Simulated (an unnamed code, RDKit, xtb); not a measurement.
# C5H2N2OS: ranking a sample of isomers, part 2 of 2

A sample of isomers of C5H2N2OS is drawn. Aim: find which of them has the lowest free energy at 298.15 K, then its properties. The sample is small against all isomers, and the most stable one of this formula need not be in it.

Earlier steps stand in the parts before.

## (7) Harmonic analysis of the finalists

The lowest few in one piece go on as finalists. In this search the thermal terms come from GFN2-xTB at its own nearest minimum. The first, c876a:

The input, start.xyz:

```xyz
11
c876a
C      2.291143     2.137082    -0.124968
C      0.946687     1.698681    -0.430731
C     -1.724067     0.935760    -1.234248
C     -0.980677     1.720210    -2.051090
C      0.382322     2.167047    -1.745524
N      3.368023     2.481800     0.131830
N      0.366491     0.949546     0.455720
O      1.039768     2.872873    -2.489820
S     -1.163296     0.346020     0.298339
H     -2.740387     0.620400    -1.494490
H     -1.386963     2.062401    -3.006734
```

Launch:

```console
$ xtb start.xyz --gfn 2 --ohess tight
```

The program printed (excerpt; [...] marks lines left out):

```text
* xtb version 6.7.1
[...]
          :  # basis functions                  44          :
[...]
          :  # electrons                        44          :
[...]
          :  Hamiltonian                  GFN2-xTB          :
[...]
          :  net charge                          0          :
          :  unpaired electrons                  0          :
[...]
   *** convergence criteria satisfied after 14 iterations ***
[...]
   *** GEOMETRY OPTIMIZATION CONVERGED AFTER 9 ITERATIONS ***
[...]
   *** convergence criteria satisfied after 3 iterations ***
[...]
         ::                     SUMMARY                     ::
         :::::::::::::::::::::::::::::::::::::::::::::::::::::
         :: total energy             -24.787683963695 Eh    ::
         :: gradient norm              0.000295817644 Eh/a0 ::
         :: HOMO-LUMO gap              1.888508385112 eV    ::
         ::.................................................::
         :: SCC energy               -25.135977095797 Eh    ::
         :: -> isotropic ES            0.040384681587 Eh    ::
         :: -> anisotropic ES          0.003563629764 Eh    ::
         :: -> anisotropic XC          0.025481558117 Eh    ::
         :: -> dispersion             -0.010919313375 Eh    ::
         :: repulsion energy           0.348293132102 Eh    ::
         :: add. restraining           0.000000000000 Eh    ::
         :: total charge              -0.000000000000 e     ::
         :::::::::::::::::::::::::::::::::::::::::::::::::::::
[...]
        22        2.0000           -0.4043923             -11.0041 (HOMO)
        23                         -0.3349908              -9.1156 (LUMO)
[...]
molecular dipole:
                 x           y           z       tot (Debye)
 q only:       -1.887      -1.107       0.465
   full:       -2.514      -1.181       0.086       7.064
molecular quadrupole (traceless):
[...]
          | TOTAL ENERGY              -24.787683963693 Eh   |
          | TOTAL ENTHALPY            -24.718144809161 Eh   |
          | TOTAL FREE ENERGY         -24.759966126332 Eh   |
          | GRADIENT NORM               0.000295923371 Eh/α |
[...]
```

## (8) Zero-point energy and free-energy terms

As xtb prints them, at 298.15 K, with its own treatment of low modes:

```csv
label,SMILES,spin,lowest mode (cm⁻¹),zero-point (kcal/mol),G − E (kcal/mol)
c876a,N#Cc1nsccc1=O,singlet,56,38.2,17.4
c900a,N#Cc1cncc(=S)o1,singlet,90,38.5,17.6
c769a,O=CC#Cc1ncsn1,singlet,35,37.5,15.9
```

## (9) The final energy

Single points at CCSD(T)/def2-SVP + MP2/def2-TZVPP - MP2/def2-SVP on the refined geometries decide the order.

c876a, CCSD(T)/def2-SVP:

The input, input.yaml:

```yaml
crystal:
  periodic: [false, false, false]
  atoms:
    - symbol: C
      position_ang: [2.291143, 2.137082, -0.124968]
    - symbol: C
      position_ang: [0.946687, 1.698681, -0.430731]
    - symbol: C
      position_ang: [-1.724067, 0.935760, -1.234248]
    - symbol: C
      position_ang: [-0.980677, 1.720210, -2.051090]
    - symbol: C
      position_ang: [0.382322, 2.167047, -1.745524]
    - symbol: N
      position_ang: [3.368023, 2.481800, 0.131830]
    - symbol: N
      position_ang: [0.366491, 0.949546, 0.455720]
    - symbol: O
      position_ang: [1.039768, 2.872873, -2.489820]
    - symbol: S
      position_ang: [-1.163296, 0.346020, 0.298339]
    - symbol: H
      position_ang: [-2.740387, 0.620400, -1.494490]
    - symbol: H
      position_ang: [-1.386963, 2.062401, -3.006734]
basis:
  gaussian: {orbitals: def2-SVP}
correlation: {method: ccsd_t, frozen_orbitals: {C: 1, H: 0, O: 1, S: 5, "N": 1}}
```

Launch:

```console
$ dft run input.yaml --threads 4 --pin off --max-ram 7830MiB --events-out events.jsonl --progress --plain --runs-dir runs
```

The program printed (excerpt; [...] marks lines left out):

```text
Warning: RAYON_NUM_THREADS=4 ignored (pool sized by the plan → 4); use --threads N
Functional definition: HF
  name "HF"
[...]
1406 factors; integrals over basis functions are off by at most 1.1e-3 eV
[...]
mean field -20988.26174072 eV, -771.3043926167 hartree, gradient 1.9e-6 eV, S^2 0.000000; 0 other end points of the search recorded, 0 dependent functions left out; unrestricted orbitals would lower it
13 core orbitals not correlated: weight in the atoms' cores, before any rotation towards them, 1.000 or more for the frozen orbitals, at most 0.000 for the correlated occupied ones
reference -20988.26174072 eV, -771.3043926167 hartree; 22, 22 occupied and 105, 105 virtual orbitals, 1406 factors
second order -34.16303914 eV of doubles, -0.00000000 eV of singles
cycle   1  -33.47980731 eV  change    6.8e-1 eV  update   1.7e-1
[...]
cycle  12  -34.90170274 eV  change   -2.9e-5 eV  update   1.3e-5
perturbative correction -1.61432180 eV, -0.0593252318 hartree
Total energy: -21024.77776526 eV, -772.6463317669 hartree
```

Run time: 37 s. Hardware: 4 threads of Arm Neoverse V1, shared host; peak memory 1.1 GiB.

## (10) c876a at MP2/def2-TZVPP

The input, input.yaml:

```yaml
crystal:
  periodic: [false, false, false]
  atoms:
    - {symbol: C, position_ang: [2.291143, 2.137082, -0.124968]}
    - {symbol: C, position_ang: [0.946687, 1.698681, -0.430731]}
    - {symbol: C, position_ang: [-1.724067, 0.935760, -1.234248]}
    - {symbol: C, position_ang: [-0.980677, 1.720210, -2.051090]}
    - {symbol: C, position_ang: [0.382322, 2.167047, -1.745524]}
    - {symbol: "N", position_ang: [3.368023, 2.481800, 0.131830]}
    - {symbol: "N", position_ang: [0.366491, 0.949546, 0.455720]}
    - {symbol: O, position_ang: [1.039768, 2.872873, -2.489820]}
    - {symbol: S, position_ang: [-1.163296, 0.346020, 0.298339]}
    - {symbol: H, position_ang: [-2.740387, 0.620400, -1.494490]}
    - {symbol: H, position_ang: [-1.386963, 2.062401, -3.006734]}
basis:
  gaussian:
    orbitals: def2-TZVPP
correlation:
  method: mp2
  frozen_orbitals: {C: 1, H: 0, O: 1, S: 5, "N": 1}
```

Launch:

```console
$ dft run input.yaml --threads 4 --pin off --max-ram 7830MiB --events-out events.jsonl --progress --plain --runs-dir runs
```

The program printed:

```text
Warning: RAYON_NUM_THREADS=4 ignored (pool sized by the plan → 4); use --threads N
Functional definition: HF
  name "HF"
  exchange = exact_x
  correlation = 0
1993 factors; integrals over basis functions are off by at most 9.0e-4 eV
mean field evaluation 1: about -20995.2225 eV, gradient 5.5e1 eV
mean field evaluation 2: about -20995.8413 eV, gradient 5.5e1 eV
mean field evaluation 4: about -21003.7077 eV, gradient 7.6e0 eV
mean field evaluation 8: about -21003.9939 eV, gradient 1.3e0 eV
mean field evaluation 16: about -21004.0117 eV, gradient 1.8e-5 eV
mean field -21004.01172985 eV, -771.8831940417 hartree, gradient 1.6e-6 eV, S^2 0.000000; 0 other end points of the search recorded, 0 dependent functions left out; unrestricted orbitals would lower it
13 core orbitals not correlated: weight in the atoms' cores, before any rotation towards them, 1.000 or more for the frozen orbitals, at most 0.000 for the correlated occupied ones
reference -21004.01172985 eV, -771.8831940417 hartree; 22, 22 occupied and 283, 283 virtual orbitals, 1993 factors
second order -41.98220750 eV of doubles, -0.00000000 eV of singles
Total energy: -21045.99393735 eV, -773.4260117107 hartree
```

It took 14 s on 4 threads of Arm Neoverse V1, shared host; peak memory 1.1 GiB.

## (11) c900a at CCSD(T)/def2-SVP

The input, input.yaml:

```yaml
crystal:
  periodic: [false, false, false]
  atoms:
    - symbol: C
      position_ang: [2.042948, 2.773347, -0.340254]
    - symbol: C
      position_ang: [0.816810, 2.137914, -0.712941]
    - symbol: C
      position_ang: [-0.372949, 2.333441, -0.079360]
    - symbol: C
      position_ang: [-1.413778, 0.885253, -1.510223]
    - symbol: C
      position_ang: [-0.181236, 0.617421, -2.246094]
    - symbol: "N"
      position_ang: [3.024408, 3.301847, -0.017427]
    - symbol: "N"
      position_ang: [-1.511541, 1.686357, -0.496099]
    - symbol: O
      position_ang: [0.920480, 1.300406, -1.773983]
    - symbol: S
      position_ang: [-0.048301, -0.389414, -3.523478]
    - symbol: H
      position_ang: [-0.447942, 3.009394, 0.774456]
    - symbol: H
      position_ang: [-2.307606, 0.357866, -1.860941]
basis:
  gaussian: {orbitals: def2-SVP}
correlation: {method: ccsd_t, frozen_orbitals: {C: 1, H: 0, O: 1, S: 5, "N": 1}}
```

Launch:

```console
$ dft run input.yaml --threads 4 --pin off --max-ram 7830MiB --events-out events.jsonl --progress --plain --runs-dir runs
```

The program printed (excerpt; [...] marks lines left out):

```text
Warning: RAYON_NUM_THREADS=4 ignored (pool sized by the plan → 4); use --threads N
Functional definition: HF
  name "HF"
[...]
1409 factors; integrals over basis functions are off by at most 1.3e-3 eV
[...]
mean field -20988.05944277 eV, -771.2969583041 hartree, gradient 2.4e-6 eV, S^2 0.000000; 0 other end points of the search recorded, 0 dependent functions left out; unrestricted orbitals would lower it
13 core orbitals not correlated: weight in the atoms' cores, before any rotation towards them, 1.000 or more for the frozen orbitals, at most 0.000 for the correlated occupied ones
reference -20988.05944277 eV, -771.2969583041 hartree; 22, 22 occupied and 105, 105 virtual orbitals, 1409 factors
second order -34.13507499 eV of doubles, -0.00000000 eV of singles
cycle   1  -33.46166970 eV  change    6.7e-1 eV  update   1.7e-1
[...]
cycle  12  -34.87062854 eV  change   -1.3e-5 eV  update   1.7e-5
perturbative correction -1.62970101 eV, -0.0598904074 hartree
Total energy: -21024.55977232 eV, -772.6383206743 hartree
```

Run time: 38 s. Hardware: 4 threads of Arm Neoverse V1, shared host; peak memory 1.1 GiB.

For c876a, c900a, c769a the log finds that unrestricted Hartree-Fock orbitals lie lower, a sign to watch the closed-shell reference there.

## (12) The ranking

Energies in kcal/mol from c876a; G adds the thermal terms to the CCSD(T)/def2-SVP + MP2/def2-TZVPP - MP2/def2-SVP energy. The columns left of the relaxed level are at the tight-binding geometries.

```csv
label,SMILES,spin,GFN2-xTB,HF/STO-3G,r2SCAN-D4/def2-SVP,B3LYP/def2-SVP,HF/def2-SVP,MP2/def2-SVP,CCSD(T)/def2-SVP + MP2/def2-TZVPP - MP2/def2-SVP,G,share at equilibrium,T1
c876a,N#Cc1nsccc1=O,singlet,0.0,0.0,0.0,0.0,0.0,0.0,0.0,0.0,100.0 %,0.017
c900a,N#Cc1cncc(=S)o1,singlet,-2.4,3.5,4.0,3.5,4.7,5.3,9.3,9.5,< 0.1 %,0.017
c769a,O=CC#Cc1ncsn1,singlet,4.4,25.6,23.1,21.9,24.5,21.6,21.5,20.0,< 0.1 %,0.017
```

Lowest found: c876a, `N#Cc1nsccc1=O`, a singlet. Bond lengths: C1–C2 1.447 Å, C3–C4 1.355 Å, C2–C5 1.506 Å, C4–C5 1.467 Å, C1–N6 1.160 Å, C2–N7 1.298 Å, C5–O8 1.218 Å, C3–S9 1.735 Å, N7–S9 1.652 Å, C3–H10 1.095 Å, C4–H11 1.093 Å. Some angles: C1–C2–C5 116.0°, C1–C2–N7 116.5°, C5–C2–N7 127.5°, C2–C1–N6 179.3°, C3–C4–C5 124.1°, C4–C3–S9 123.5°, C2–C5–C4 115.8°, C2–C5–O8 120.8°, C4–C5–O8 123.4°, C2–N7–S9 124.0°.

```xyz
11

C     2.2911    2.1371   -0.1250
C     0.9467    1.6987   -0.4307
C    -1.7241    0.9358   -1.2342
C    -0.9807    1.7202   -2.0511
C     0.3823    2.1670   -1.7455
N     3.3680    2.4818    0.1318
N     0.3665    0.9495    0.4557
O     1.0398    2.8729   -2.4898
S    -1.1633    0.3460    0.2983
H    -2.7404    0.6204   -1.4945
H    -1.3870    2.0624   -3.0067
```

## (13) What came out

This closing draws on all 2 parts.

| quantity | value |
| --- | --- |
| lowest structure found | N#Cc1nsccc1=O, singlet |
| next finalist | N#Cc1cncc(=S)o1, singlet, 9.5 kcal/mol higher in G |
| share at equilibrium, among the finalists | 100.0 % |
| funnel | 5 starts, 5 minima at GFN2-xTB, 8 screening runs, 3 relaxed, 3 ranked |

In words: The lowest structure found is `N#Cc1nsccc1=O`. Among the finalists first place is clear (9.5 kcal/mol); structures outside the list aren't covered. HF/STO-3G, r2SCAN-D4/def2-SVP, B3LYP/def2-SVP, HF/def2-SVP and MP2/def2-SVP already put its bonding pattern lowest among the structures in one piece; GFN2-xTB favours the singlet N#Cc1cncc(=S)o1. The search is not exhaustive (a finite list of starts, one conformer a finalist), so a lower isomer can't be ruled out. Patterns outside the rules of the enumeration were met only by chance.
